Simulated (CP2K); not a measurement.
Runs of CP2K 2026.2 on NiMoIrPdW. Symmetry: P3m1, No. 156, trigonal system. The conventional cell has a = 2.761 Å, b = 2.761 Å, c = 11.341 Å, α = 90.00°, β = 90.00°, γ = 120.00°. Around Ni (site symmetry 3m) lie 3 W at 2.59 Å and 3 Pd at 2.68 Å and 6 Ni at 2.76 Å. Mo (site symmetry 3m) is surrounded by 3 Ir at 2.66 Å and 1 W at 2.66 Å and 6 Mo at 2.76 Å. Around Pd (site symmetry 3m) lie 3 Ni at 2.68 Å and 6 Pd at 2.76 Å and 3 Ir at 2.84 Å. Ir (site symmetry 3m) has 3 Mo at 2.66 Å and 6 Ir at 2.76 Å and 3 Pd at 2.84 Å as nearest neighbours. W (site symmetry 3m) is surrounded by 3 Ni at 2.59 Å and 1 Mo at 2.66 Å and 6 W at 2.76 Å. The cell was built by a generator and needn't be a form met in nature.

```tsv
task	level	potentials or basis	cell	k mesh	smearing	EPS_DEFAULT	k points reduced by the point group	MIXING METHOD	MIXING ALPHA	NBUFFER	gap on the mesh (eV)	pressure (GPa)	moment (μB)	largest force (eV/Å)
band structure	PBEsol	GTH_POTENTIALS Ni GTH-PBE-q18, Pd GTH-PBE-q18, Ir GTH-PBE-q17, W GTH-PBE-q14; POTENTIAL_UZH Mo GTH-PBE-q14; TZVP-MOLOPT-SR-GTH, TZVP-MOLOPT-PBE-GTH basis	as given	11 × 11 × 3	fermi-dirac 0.05 eV	1.0E-10	yes	BROYDEN_MIXING	0.2	10	none	-8.6	0.00	0.23
band structure	PBE	GTH_POTENTIALS Ni GTH-PBE-q18, Pd GTH-PBE-q18, Ir GTH-PBE-q17, W GTH-PBE-q14; POTENTIAL_UZH Mo GTH-PBE-q14; TZVP-MOLOPT-SR-GTH, TZVP-MOLOPT-PBE-GTH basis	as given	11 × 11 × 3	fermi-dirac 0.1 eV	1.0E-10	yes	PULAY_MIXING	0.4	6	none	-0.1	0.00	-
band structure	PBE	GTH_POTENTIALS Ni GTH-PBE-q18, Pd GTH-PBE-q18, Ir GTH-PBE-q17, W GTH-PBE-q14; POTENTIAL_UZH Mo GTH-PBE-q14; TZVP-MOLOPT-SR-GTH, TZVP-MOLOPT-PBE-GTH basis	as given	11 × 11 × 3	fermi-dirac 0.01 eV	1.0E-9	yes	BROYDEN_MIXING	0.2	10	none	-0.4	(b)	-
relaxation of cell and atoms	PBE	GTH_POTENTIALS Ni GTH-PBE-q18, Pd GTH-PBE-q18, Ir GTH-PBE-q17, W GTH-PBE-q14; POTENTIAL_UZH Mo GTH-PBE-q14; DZVP-MOLOPT-SR-GTH, DZVP-MOLOPT-PBE-GTH basis	relaxed	8 × 8 × 2	fermi-dirac 0.05 eV	1.0E-10	-	BROYDEN_MIXING	0.2	10	none	0.0	0.00	0.01
band structure	LDA	GTH_POTENTIALS Ni GTH-PBE-q18, Pd GTH-PBE-q18, Ir GTH-PBE-q17, W GTH-PBE-q14; POTENTIAL_UZH Mo GTH-PBE-q14; TZVP-MOLOPT-SR-GTH, TZVP-MOLOPT-PBE-GTH basis	as given	11 × 11 × 3	fermi-dirac 0.05 eV	1.0E-10	yes	BROYDEN_MIXING	0.2	10	none	(c)	0.00	0.30
atomic charges	PBE	GTH_POTENTIALS Ni GTH-PBE-q18, Pd GTH-PBE-q18, Ir GTH-PBE-q17, W GTH-PBE-q14; POTENTIAL_UZH Mo GTH-PBE-q14; TZVP-MOLOPT-SR-GTH, TZVP-MOLOPT-PBE-GTH basis	as given	11 × 11 × 3	fermi-dirac 0.1 eV	1.0E-9	yes	BROYDEN_MIXING	0.2	10	none	-0.1	0.00	-
electron localisation function	PBE	GTH_POTENTIALS Ni GTH-PBE-q18, Pd GTH-PBE-q18, Ir GTH-PBE-q17, W GTH-PBE-q14; POTENTIAL_UZH Mo GTH-PBE-q14; TZVP-MOLOPT-SR-GTH, TZVP-MOLOPT-PBE-GTH basis	as given	11 × 11 × 3	fermi-dirac 0.05 eV	1.0E-9	yes	BROYDEN_MIXING	0.2	10	none	(a)	0.01	-
```

Alike in all rows: spin collinear, ferromagnetic start.

Task: Estimate the missing entries.

Result: (a) -0.3; (b) 0.09; (c) -13.2.

Caveats: the basis of atomic orbitals isn't converged, which shifts pressures, moduli and gaps; the forces don't sum to zero, a sign of grid noise (some runs); the potentials were made for another functional, which shifts forces and pressure (some runs).

A k mesh can miss the band edges, and the runs leave out spin-orbit coupling on Ir, Mo, Pd, W.

A gap of «none» marks a metal or a gap under the smearing width.

Not every run made on this cell is shown here.

Cost: 7 timed runs behind this (inputs of 5 atoms) took 8.7 to 55 min of wall time each (median 20 min), on 4 threads or MPI ranks of Arm Neoverse N1 or Arm Neoverse V1. Of these: LDA band structure, 18 min on 4 MPI ranks; PBEsol band structure, 20 min on 4 MPI ranks; PBE band structure (2 runs), 8.7 to 37 min each on 4 threads or MPI ranks; PBE cell relaxation, 55 min on 4 threads. Launch command of the longest: `OMP_NUM_THREADS=4 cp2k.psmp -i nimoirpdw_vcrelax.inp -o nimoirpdw_vcrelax.out`. The times give a sense of scale, and aren't a controlled comparison. The hosts were shared with other jobs.
